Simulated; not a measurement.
# Chromium, hcp under r²SCAN: ground state and equation of state, part 2 of 2

The plan for chromium in the hcp structure: relax it, solve it on a dense k-mesh, switch on spin-orbit coupling, then scale the cell to 7 volumes from 88 to 112 % of the relaxed one and try a fit of the equation of state. The k-meshes are 14×14×8 for the relaxation; 24×24×12 for the dense run; 15×15×7 for spin-orbit coupling; 16×16×8 for the volumes.

DFT, r2SCAN, plane waves (500 eV) with PAW, scalar-relativistic. Earlier steps stand in the parts before.

### Step 9. The cell scaled to 104 % of its volume

This is Cr in the hcp structure; at room conditions it is bcc.

Input file input.yaml:

```yaml
crystal:
  lattice:
    - [2.4919585212, 0.0, 0.0]
    - [-1.2459792606, 2.1580993845, 0.0]
    - [0.0, 0.0, 4.520805409]
  atoms:
    - { symbol: Cr, position: [0.3333333333, 0.6666666667, 0.25] }
    - { symbol: Cr, position: [0.6666666667, 0.3333333333, 0.75] }
hamiltonian:
  xc: r2scan
  pseudopotentials:
    kind: paw
    paw:
      Cr: "pseudopotentials/Cr.paw"
basis:
  ecutwfc: 500
  fft_grid_basis: typed
kpoints:
  mp_grid: { grid: [16, 16, 8], shift: [0, 0, 0] }
magnetization:
  spin_polarized: false
scf:
  occupations: { method: fermi_dirac, width: 0.1 }
  lower_state_search: "off"
output:
  stress: true
```

The run is started by

```
$ dft run input.yaml --threads 1 --pin off --max-ram 3584MiB --backend cpu --events-out ev --progress --plain --runs-dir out
```

The program printed, shortened:

```text
[...]
Pseudopotentials: kind: paw
Pseudopotential: Cr, paw, valence charge 14, recommended cutoff 500 eV (meta_gga), <dir>
Functional definition: r2SCAN
[...]
Crystal: 2 atoms, lattice volume = 24.312 Å³
Basis set: ecut = 500 eV, 635 PW (Γ), exchange–correlation on 80×80×144 points (64 copies of the dense FFT grid, shifted against one another)
Bands: 18, of which v1, the nominal top of the filled ones, is band 14 counted from 1 (13 counted from 0)
Symmetry: 24 space group operations
Space group: P63/mmc (ITA 194), of the structure as read, at distance tolerance 2.9e-5 Å
k-points: 150 of 2048
[...]
SCF iter   1: F=-6763.960364 eV  HF=-6763.975467 eV  |F-HF|=1.51e-2  |Δ(HF+E_count)|=         —  Δρ=1.26e-2  dr2=2.11e-2  dr2_τ=1.80e-2  ethr=1.77e-3  ⟨swp⟩=3.8  Hψ=10280  notcnv=0
[...]
SCF iter   6: F=-6763.977387 eV  HF=-6763.977387 eV  |F-HF|=8.32e-9  |Δ(HF+E_count)|=   3.56e-7  Δρ=1.51e-5  dr2=2.86e-8  dr2_τ=1.67e-9  ethr=3.57e-10  ⟨swp⟩=4.0  Hψ=8796  notcnv=0
[...]
SCF converged after 6 iterations
Free energy (F): -6763.977387 eV
[...]
E sigma→0 (E₀):  -6763.933111 eV
Entropy (-TS):   -0.088552 eV (-44.276 meV/atom)
Fermi energy:    18.107727 eV
[...]
--- Stress (GPa, compression-positive) ---
       -9.583109       0.000000       0.000000
        0.000000      -9.583109       0.000000
        0.000000       0.000000      -8.150282
  P = ⅓ Tr σ = -9.1055 GPa (-91.055 kbar)
```

Wall time 9.3 s (1 thread of Intel Xeon Platinum 8259CL at 2.50GHz (Skylake/Cascade Lake), shared host); peak memory 0.6 GiB.

### Step 10. The cell scaled to 108 % of its volume

input.yaml: that of step 9 with these lines changed.

```diff
@@ -2,5 +2,5 @@
   lattice:
-    - [2.4919585212, 0.0, 0.0]
-    - [-1.2459792606, 2.1580993845, 0.0]
-    - [0.0, 0.0, 4.520805409]
+    - [2.5235056489, 0.0, 0.0]
+    - [-1.2617528245, 2.1854199985, 0.0]
+    - [0.0, 0.0, 4.5780368695]
   atoms:
@@ -26 +26,5 @@
   stress: true
+  write_density: true
+  write_potential: true
+  elf: true
+  volumetric_format: npy
```

The run is started by

```
$ dft run input.yaml --threads 1 --pin off --max-ram 3584MiB --backend cpu --events-out ev --progress --plain --runs-dir out
```

The program printed, shortened:

```text
[...]
[... 3 set-up lines as earlier in the session ...]
[...]
Crystal: 2 atoms, lattice volume = 25.248 Å³
Basis set: ecut = 500 eV, 659 PW (Γ), exchange–correlation on 80×80×144 points (64 copies of the dense FFT grid, shifted against one another)
Bands: 18, of which v1, the nominal top of the filled ones, is band 14 counted from 1 (13 counted from 0)
[... 2 set-up lines as earlier in the session ...]
k-points: 150 of 2048
[...]
SCF iter   1: F=-6763.882561 eV  HF=-6763.899363 eV  |F-HF|=1.68e-2  |Δ(HF+E_count)|=         —  Δρ=1.32e-2  dr2=2.46e-2  dr2_τ=1.89e-2  ethr=1.77e-3  ⟨swp⟩=3.7  Hψ=10264  notcnv=0
[...]
SCF iter   6: F=-6763.901704 eV  HF=-6763.901704 eV  |F-HF|=2.05e-8  |Δ(HF+E_count)|=   5.13e-7  Δρ=1.88e-5  dr2=5.04e-8  dr2_τ=2.36e-9  ethr=3.57e-10  ⟨swp⟩=7.8  Hψ=15907  notcnv=0
[...]
SCF converged after 6 iterations
Free energy (F): -6763.901704 eV
[...]
E sigma→0 (E₀):  -6763.855976 eV
Entropy (-TS):   -0.091456 eV (-45.728 meV/atom)
Fermi energy:    17.313869 eV
[...]
--- Stress (GPa, compression-positive) ---
      -17.410216       0.000000       0.000000
        0.000000     -17.410216       0.000000
        0.000000       0.000000     -14.896182
  P = ⅓ Tr σ = -16.5722 GPa (-165.722 kbar)
--- Band table (eV; the first three rows and the last of 150) ---
  k-point 0: bands = ["-57.1865", "-57.0964", "-27.5564", "-27.0046", "-26.8119", "-26.8119", "-26.7620", "-26.7620", "9.3650", "13.0754", "15.9086", "16.5654", "16.9804", "16.9804", "17.2755", "17.2755", "18.5361", "18.5361"]
[...]
```

Wall time 12 s (1 thread of Intel Xeon Platinum 8259CL at 2.50GHz (Skylake/Cascade Lake), shared host); peak memory 0.61 GiB.

### Step 11. The cell scaled to 112 % of its volume

input.yaml: that of step 10 with these lines changed.

```diff
@@ -2,5 +2,5 @@
   lattice:
-    - [2.5235056489, 0.0, 0.0]
-    - [-1.2617528245, 2.1854199985, 0.0]
-    - [0.0, 0.0, 4.5780368695]
+    - [2.5542831413, 0.0, 0.0]
+    - [-1.2771415707, 2.2120740888, 0.0]
+    - [0.0, 0.0, 4.6338720903]
   atoms:
@@ -26,5 +26 @@
   stress: true
-  write_density: true
-  write_potential: true
-  elf: true
-  volumetric_format: npy
```

The run is started by

```
$ dft run input.yaml --threads 1 --pin off --max-ram 3584MiB --backend cpu --events-out ev --progress --plain --runs-dir out
```

The program printed, shortened:

```text
[...]
[... 3 set-up lines as earlier in the session ...]
[...]
Crystal: 2 atoms, lattice volume = 26.183 Å³
Basis set: ecut = 500 eV, 677 PW (Γ), exchange–correlation on 80×80×144 points (64 copies of the dense FFT grid, shifted against one another)
Bands: 18, of which v1, the nominal top of the filled ones, is band 14 counted from 1 (13 counted from 0)
[... 1 set-up line as earlier in the session ...]
Space group: P63/mmc (ITA 194), of the structure as read, at distance tolerance 3.0e-5 Å
k-points: 150 of 2048
[...]
SCF iter   1: F=-6763.764569 eV  HF=-6763.783805 eV  |F-HF|=1.92e-2  |Δ(HF+E_count)|=         —  Δρ=1.39e-2  dr2=2.91e-2  dr2_τ=2.01e-2  ethr=1.77e-3  ⟨swp⟩=3.7  Hψ=10231  notcnv=0
[...]
SCF iter   6: F=-6763.786681 eV  HF=-6763.786681 eV  |F-HF|=4.41e-8  |Δ(HF+E_count)|=   7.85e-7  Δρ=2.37e-5  dr2=9.21e-8  dr2_τ=3.34e-9  ethr=3.57e-10  ⟨swp⟩=4.0  Hψ=9401  notcnv=0
[...]
SCF converged after 6 iterations
Free energy (F): -6763.786681 eV
[...]
E sigma→0 (E₀):  -6763.739354 eV
Entropy (-TS):   -0.094653 eV (-47.327 meV/atom)
Fermi energy:    16.575333 eV
[...]
--- Stress (GPa, compression-positive) ---
      -23.771381      -0.000000       0.000000
       -0.000000     -23.771381       0.000000
        0.000000       0.000000     -20.348705
  P = ⅓ Tr σ = -22.6305 GPa (-226.305 kbar)
```

Run time: 13 s. Hardware: 1 thread of Intel Xeon Platinum 8259CL at 2.50GHz (Skylake/Cascade Lake), shared host; peak memory 0.61 GiB.

### Step 12. Energy and pressure against volume

All volumes keep the relaxed shape and fractional coordinates.

```tsv
V (Å³/atom)	E − E₀ (meV/atom)	P from the stress (GPa)	P from the fit (GPa)
10.286	163.6	41.95	41.81
10.754	67.3	25.09	24.87
11.221	15.4	11.32	11.09
11.689	0.0	0.07	-0.14
12.156	14.3	-9.11	-9.32
12.624	52.8	-16.57	-16.83
13.091	111.1	-22.63	-22.98
```

Fit (Birch-Murnaghan, third order): V₀ = 11.682 Å³/atom, B₀ = 254 GPa, B₀′ = 4.0, largest residual 0.05 meV/atom.

The fit is made to E(σ → 0), while the stress belongs to the free energy F; that is one source of the offset between the two pressures.

### Step 13. Results

This closing draws on all 2 parts.

| quantity | value |
| --- | --- |
| space group (spins left aside) | P6_3/mmc (No. 194) |
| conventional cell | a = 2.460 Å, c = 4.462 Å (c/a = 1.814) |
| volume | 11.689 Å³/atom |
| shortest distance | 2.460 Å |
| gap on the mesh | none (levels filled in part) |
| relative to bcc, antiferromagnetic | +733 meV/atom |
| highest ELF outside the cores | 0.56, 1.51 Å from the nearest atom |
| V₀, B₀, B₀′ | 11.682 Å³/atom, 254 GPa, 4.0 |

What this shows: The relaxation shrank the cell by 2.5 % in volume. Against the reference form of chromium (bcc, antiferromagnetic, computed apart with the same settings) it stands 733 meV/atom higher; part of this is magnetic energy, as this run has no moments. No gap shows: it is a metal or semimetal at this level. Totals with and without spin-orbit coupling (+1.0 eV/atom apart) can't be read as binding, since the two-component data shift the zero of energy. B₀ comes out at 254 GPa; letting shape and positions relax at each volume could only lower it. The symmetry was held, so the structure may be unstable against distortions that break it.
